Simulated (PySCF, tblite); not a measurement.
**C₅H₅Br+ (doublet): geometry, infrared bands and EPR parameters**

Wanted: the infrared bands and EPR parameters of C₅H₅Br+ (doublet) (`[CH+]=[C]C(=C)CBr`), by calculation.

Computed with tblite 0.8.0 and PySCF 2.14.0, with density-fitted response routines of our own, on a single molecule in the gas phase. Atoms count from 0, in the outputs and in this text.

### 1 The molecule as given

11 atoms, charge 1, multiplicity 2; geometry from: force field or distance geometry start.

Bonds of the start (Å): C0–C1 1.34, C1–C2 1.44, C2–C3 1.32, C2–C4 1.49, C4–Br5 1.94, C0–H6 1.06, C3–H7 1.07, C3–H8 1.08, C4–H9 1.11, C4–H10 1.13.

### 2 Optimising the geometry with GFN2-xTB

The job: settings as JSON, then the geometry in Å.

```
{"job": {"kind": "relax", "xc": "GFN2-xTB", "basis": "xTB"}, "charge": 1, "multiplicity": 2}
C      1.968100    -0.719700     0.549600
C      1.367400    -0.159400    -0.509500
C      0.010100     0.266500    -0.295200
C     -0.224200     1.551300    -0.121800
C     -1.147500    -0.669000    -0.287500
Br    -0.946500    -1.999000     1.116600
H      2.816500    -1.173300     1.005200
H     -1.180600     1.999500     0.050900
H      0.634500     2.208600    -0.118400
H     -1.171500    -1.190700    -1.264200
H     -2.121100    -0.112100    -0.151700
```

Run with:

```bash
$ OMP_NUM_THREADS=1 python probes_run.py task.json out
```

This one command runs all jobs of the session in turn.

Output:

```text
step      E/eV     max force
  0    -453.31910    8.586
  1    -453.40237   15.293
  2    -454.15042    3.645
  3    -454.32211    2.317
  4    -454.57223    1.158
  5    -454.64542    0.718
  6    -454.67950    0.721
  7    -454.72470    0.604
  8    -454.76590    0.569
  9    -454.79336    0.478
 10    -454.82192    0.429
 11    -454.85628    0.438
 12    -454.89598    0.733
 13    -454.92722    0.576
 14    -454.94984    1.038
 15    -454.97274    0.535
 16    -454.99726    0.503
 17    -455.02056    0.377
 18    -455.03316    0.377
 19    -455.04915    0.341
 20    -455.05669    0.302
 21    -455.05998    0.313
 22    -455.06297    0.316
 23    -455.06541    0.228
 24    -455.06980    0.107
 25    -455.07102    0.138
 26    -455.07344    0.151
 27    -455.07462    0.242
 28    -455.07565    0.095
 29    -455.07630    0.088
 30    -455.07689    0.074
 31    -455.07758    0.096
 32    -455.07853    0.145
 33    -455.07977    0.151
 34    -455.08089    0.095
 35    -455.08158    0.068
 36    -455.08194    0.059
 37    -455.08229    0.062
 38    -455.08274    0.069
 39    -455.08316    0.053
 40    -455.08348    0.043
 41    -455.08372    0.043
 42    -455.08395    0.055
 43    -455.08426    0.058
 44    -455.08476    0.068
 45    -455.08556    0.098
 46    -455.08670    0.105
 47    -455.08807    0.117
 48    -455.08959    0.126
 49    -455.09106    0.124
 50    -455.09261    0.115
 51    -455.09428    0.101
 52    -455.09570    0.087
 53    -455.09656    0.093
 54    -455.09647    0.114
 55    -455.09742    0.072
 56    -455.09782    0.067
 57    -455.09905    0.052
 58    -455.09933    0.058
 59    -455.10015    0.074
 60    -455.10071    0.072
 61    -455.10149    0.089
 62    -455.10238    0.115
 63    -455.10357    0.115
 64    -455.10467    0.073
 65    -455.10533    0.116
 66    -455.10543    0.131
 67    -455.10616    0.062
 68    -455.10640    0.062
 69    -455.10687    0.062
 70    -455.10735    0.053
 71    -455.10789    0.055
 72    -455.10814    0.036
 73    -455.10823    0.046
 74    -455.10837    0.035
 75    -455.10856    0.025
 76    -455.10872    0.030
 77    -455.10889    0.032
 78    -455.10906    0.041
 79    -455.10919    0.035
 80    -455.10935    0.037
 81    -455.10946    0.035
 82    -455.10958    0.024
 83    -455.10966    0.021
 84    -455.10970    0.013
 85    -455.10972    0.008
```

Hardware: 1 thread of Arm Neoverse V2, shared host.

Step by step: (not every step is listed)

```csv
step,energy from step 0 (eV),largest force (eV/Å)
0,0.0000,8.5865
1,-0.0833,15.2934
2,-0.8313,3.6451
3,-1.0030,2.3168
4,-1.2531,1.1575
5,-1.3263,0.7184
6,-1.3604,0.7207
7,-1.4056,0.6037
8,-1.4468,0.5694
15,-1.6536,0.5351
22,-1.7439,0.3156
29,-1.7572,0.0877
36,-1.7628,0.0593
43,-1.7652,0.0578
50,-1.7735,0.1150
57,-1.7799,0.0517
64,-1.7856,0.0731
71,-1.7888,0.0549
78,-1.7900,0.0412
80,-1.7903,0.0374
81,-1.7904,0.0355
82,-1.7905,0.0239
83,-1.7906,0.0205
84,-1.7906,0.0135
85,-1.7906,0.0075
```

Close pairs (by a distance rule), those that changed most:

```csv
bond,before (Å),after (Å),change (Å)
C0–C1,1.340,1.212,-0.129
C2–C3,1.317,1.362,+0.045
C1–C2,1.439,1.400,-0.039
C4–H10,1.130,1.098,-0.032
C4–H9,1.108,1.097,-0.010
C0–H6,1.064,1.056,-0.009
C4–Br5,1.944,1.953,+0.009
C3–H7,1.070,1.079,+0.008
```

The next job starts from the end point, and lists it.

### 3 Vibrational analysis with GFN2-xTB

The job: settings as JSON, then the geometry in Å.

```
{"job": {"kind": "ir", "xc": "GFN2-xTB", "basis": "xTB"}, "charge": 1, "multiplicity": 2}
C      2.244511    -0.717228     0.663615
C      1.174611    -0.263024     0.320883
C     -0.060686     0.263290    -0.073912
C     -0.172472     1.583607    -0.390873
C     -1.257463    -0.624996    -0.147994
Br    -0.948171    -2.493579     0.328920
H      3.179896    -1.106768     0.959934
H     -1.112269     2.014042    -0.699291
H      0.682413     2.239925    -0.342930
H     -1.674445    -0.629902    -1.162983
H     -2.050500    -0.262696     0.518667
```

Output:

```text
mode    cm-1     km/mol
  1      41.1      7.07
  2     105.2      2.06
  3     224.9      0.31
  4     235.4     11.46
  5     298.0      2.85
  6     458.3      6.88
  7     501.4      1.98
  8     506.1      5.41
  9     628.3     12.19
 10     653.1      8.80
 11     694.5     34.04
 12     746.9     11.68
 13     825.7      6.07
 14     901.1     31.07
 15     930.1      0.03
 16    1042.4      2.41
 17    1171.0     10.14
 18    1260.6     26.84
 19    1303.4     60.01
 20    1341.7     65.59
 21    1510.0     82.22
 22    2173.5    251.73
 23    2890.8     33.14
 24    2912.4     51.59
 25    3090.7     52.37
 26    3130.0     10.04
 27    3323.0    121.33
```

Which atoms move in the most intense modes:

```csv
cm⁻¹,km/mol,atoms
694,34.0,"H6 75 %, C0 11 %"
1303,60.0,"H10 42 %, H9 42 %, C2 11 %"
1342,65.6,"H7 44 %, H8 37 %, C2 15 %"
1510,82.2,"C2 49 %, C3 40 %"
2174,251.7,"C1 60 %, C0 30 %"
2912,51.6,"H9 53 %, H10 43 %"
3091,52.4,"H7 49 %, H8 46 %"
3323,121.3,"H6 86 %, C0 13 %"
```

### 4 EPR parameters: B3LYP/def2-TZVP-core+pcH-1

The job, as its differences from that of step 3:

```diff
@@ -1,2 +1,2 @@
-{"job": {"kind": "ir", "xc": "GFN2-xTB", "basis": "xTB"}, "charge": 1, "multiplicity": 2}
+{"job": {"kind": "epr", "basis": "pcH-1"}, "charge": 1, "multiplicity": 2}
 C      2.244511    -0.717228     0.663615
```

With the program's defaults for keys left out, this is: UKS B3LYP, def2-TZVP-core on Br, pcH-1 on C H, non-relativistic, mean-field spin-orbit, GIAO.

Output:

```text
UKS, coarse grid
  cycle   1  E = -2767.27768226  |g| = 1.58e+00
  cycle   2  E = -2767.23746344  |g| = 6.30e-01
  cycle   3  E = -2767.15965790  |g| = 5.80e-01
  cycle   4  E = -2767.31021463  |g| = 2.32e-01
  cycle   5  E = -2767.33364251  |g| = 5.20e-02
  cycle   6  E = -2767.33470880  |g| = 2.73e-02
  cycle   7  E = -2767.33522878  |g| = 1.35e-02
  cycle   8  E = -2767.33533536  |g| = 2.52e-03
  cycle   9  E = -2767.33534160  |g| = 1.79e-03
  cycle  10  E = -2767.33534433  |g| = 8.15e-04
UKS, final grid
  cycle   1  E = -2767.33534641  |g| = 9.84e-04
  cycle   2  E = -2767.33534514  |g| = 1.89e-03
  cycle   3  E = -2767.33534708  |g| = 2.94e-04
  cycle   4  E = -2767.33534714  |g| = 2.07e-04
  cycle   5  E = -2767.33534721  |g| = 1.05e-04
  cycle   6  E = -2767.33534722  |g| = 4.19e-05
  cycle   7  E = -2767.33534722  |g| = 3.01e-05
  cycle   8  E = -2767.33534722  |g| = 1.03e-05
E = -2767.33534722 Eh   <S^2> = 0.7620 (exact 0.7500)
g shifts (ppm)      1          2          3
  rmc          -175       -175       -175
  gc             -7         39         38
  oz_so         127      29669     188771
  total         -55      29808     188930
hyperfine (MHz)  atom isotope    a_iso     a_fc   dipolar eigenvalues
    0   13C      18.75      21.30    -27.45    -25.10     52.56
    1   13C     -15.86     -15.13    -11.31     -0.84     12.15
    2   13C      -8.49     -10.40     -7.22     -3.74     10.96
    3   13C      30.34      31.40    -35.86    -35.49     71.35
    4   13C      -8.19      -9.88     -4.49     -2.67      7.16
    5  79Br     112.26      -1.91   -148.29   -145.10    293.39
    6    1H     -26.99     -26.46    -12.36     -2.94     15.29
    7    1H     -29.17     -29.02    -16.33     -2.77     19.10
    8    1H     -29.04     -29.07    -15.62     -2.91     18.53
    9    1H      79.12      78.92     -4.32     -0.61      4.93
   10    1H      79.62      79.42     -4.32     -0.62      4.94
```

Run time: 2 min. Hardware: 1 thread of Arm Neoverse V2, shared host; peak memory 1 GiB.

Principal g values 2.00226, 2.03213, 2.19125; g(iso) = 2.07521, against 2.00232 for a free electron.

Hyperfine couplings; where a row names several nuclei, a(iso) is their mean (it holds for fast rotation or exchange) and the dipolar term the largest among them:

```csv
nuclei,isotope,a(iso) (MHz),"a(iso) (G, at g = 2.0023)",largest dipolar term (MHz)
Br5,79Br,112.3,40.1,293.4
"H9, H10",1H,79.4,28.3,4.9
C3,13C,30.3,10.8,71.4
H7,1H,-29.2,-10.4,19.1
H8,1H,-29.0,-10.4,18.5
H6,1H,-27.0,-9.6,15.3
C0,13C,18.7,6.7,52.6
C1,13C,-15.9,-5.7,12.1
C2,13C,-8.5,-3.0,11.0
C4,13C,-8.2,-2.9,7.2
```

Mulliken spin populations:

```csv
atom,value (e)
C0,0.32
C1,0.01
C2,0.05
C3,0.45
C4,-0.01
Br5,0.18
H6,-0.01
H7,-0.02
H8,-0.02
H9,0.03
H10,0.03
```

In first order the couplings over 0.8 MHz of 79Br, 1H give 96 distinct lines over 207.2 G, if the averaged nuclei exchange fast.

The fields below are evaluated on a grid from the run's orbitals.

ELF in a plane through or near 9 of the atoms.

Ten even steps from '0' (0.00) to '9' (1.00):
```
0000000000000000000000000000
0000000000000000000000000000
0000000000000000000000000000
0000000000002651000000000000
0000000000017998000000000000
0000000177538998000000000000
0000000899976993002210000000
0000000899969420256641000000
0000000046558846688767730000
0000000000025558736279992000
0000000002259677166479993000
0000000015633712688779970000
0000000014625721013432100000
0000000000147458610000000000
0000000000363656850000000000
0000000002686327751000000000
0000000002688766420000000000
0000000000366631000000000000
0000000000001100000000000000
0000000000000000000000000000
```
The map spans 12.2 Å across and 10.6 Å up, centred on the molecule. Atoms in the plane (x, y in Å): C0 (2.4, 0.0), C1 (1.2, 0.1), C2 (-0.2, 0.2), C3 (-0.7, 1.5), C4 (-1.0, -1.0), Br5 (-0.1, -2.7), H6 (3.5, -0.1), H7 (-1.8, 1.6), H8 (-0.1, 2.4).

log10 of the density (e/Å³) in the same plane.

Values, 10 rows by 14 columns:
```
-4.0 -4.0 -4.0 -4.0 -4.0 -4.0 -4.0 -4.0 -4.0 -4.0 -4.0 -4.0 -4.0 -4.0
-4.0 -4.0 -4.0 -4.0 -4.0 -3.8 -3.3 -3.3 -4.0 -4.0 -4.0 -4.0 -4.0 -4.0
-4.0 -4.0 -4.0 -4.0 -2.8 -2.1 -1.3 -1.3 -2.6 -3.8 -4.0 -4.0 -4.0 -4.0
-4.0 -4.0 -4.0 -2.8 -1.1 -0.1  0.2 -0.4 -1.7 -1.9 -2.2 -3.0 -4.0 -4.0
-4.0 -4.0 -4.0 -3.0 -1.5 -0.6  0.2 -0.1 -0.1 -0.2 -0.5 -1.2 -2.8 -4.0
-4.0 -4.0 -4.0 -2.9 -1.6 -0.6  0.2  0.1  0.4  0.4  0.3 -0.2 -2.3 -4.0
-4.0 -4.0 -4.0 -2.8 -1.3 -0.1  0.2 -0.6 -1.1 -1.2 -1.4 -2.0 -3.4 -4.0
-4.0 -4.0 -4.0 -3.6 -2.3 -1.0  0.2  1.4 -0.5 -1.9 -3.0 -3.9 -4.0 -4.0
-4.0 -4.0 -4.0 -4.0 -2.7 -1.4 -0.3 -0.2 -1.1 -2.4 -3.7 -4.0 -4.0 -4.0
-4.0 -4.0 -4.0 -4.0 -3.7 -2.7 -2.1 -2.2 -2.9 -3.7 -4.0 -4.0 -4.0 -4.0
```
The map spans 12.2 Å across and 10.6 Å up, centred on the molecule. Atoms in the plane (x, y in Å): C0 (2.4, 0.0), C1 (1.2, 0.1), C2 (-0.2, 0.2), C3 (-0.7, 1.5), C4 (-1.0, -1.0), Br5 (-0.1, -2.7), H6 (3.5, -0.1), H7 (-1.8, 1.6), H8 (-0.1, 2.4).

On the surface of density 0.002 e/bohr³ the electrostatic potential runs from 3.27 V near Br5 to 5.83 V near H7.

The spin density lies nearest to C0, C3 about 26 % each; Br5 16 %; C1, C2 about 7 % each.

### 5 Summary of results

| quantity | value |
| --- | --- |
| strongest single infrared mode (GFN2-xTB) | 2174 cm⁻¹, 252 km/mol |
| zero-point energy (GFN2-xTB) | 47.0 kcal/mol |
| g(iso) (B3LYP) | 2.07521 |
| ⟨S²⟩ | 0.762 (exact 0.75) |
| largest a(iso) (averaged by class) | 79Br on Br5, 112.3 MHz |

**Reading.** Over 85 steps the energy fell by 1.791 eV; of the close pairs, C0–C1 changed most, 1.340 to 1.212 Å. No mode is imaginary among the 27: a minimum at this level. The strongest single mode, at 2174 cm⁻¹, moves mainly C1 and C0. GFN2-xTB is a fitted tight-binding method: band positions and strengths are rough. Its intensities can rank the bands wrongly. The largest spin populations lie on C3 (0.45 e), C0 (0.32 e). The isotropic g lies 72.9 ppt above the free-electron value. The hyperfine terms hold no scalar relativity, which the heavier nuclei need.
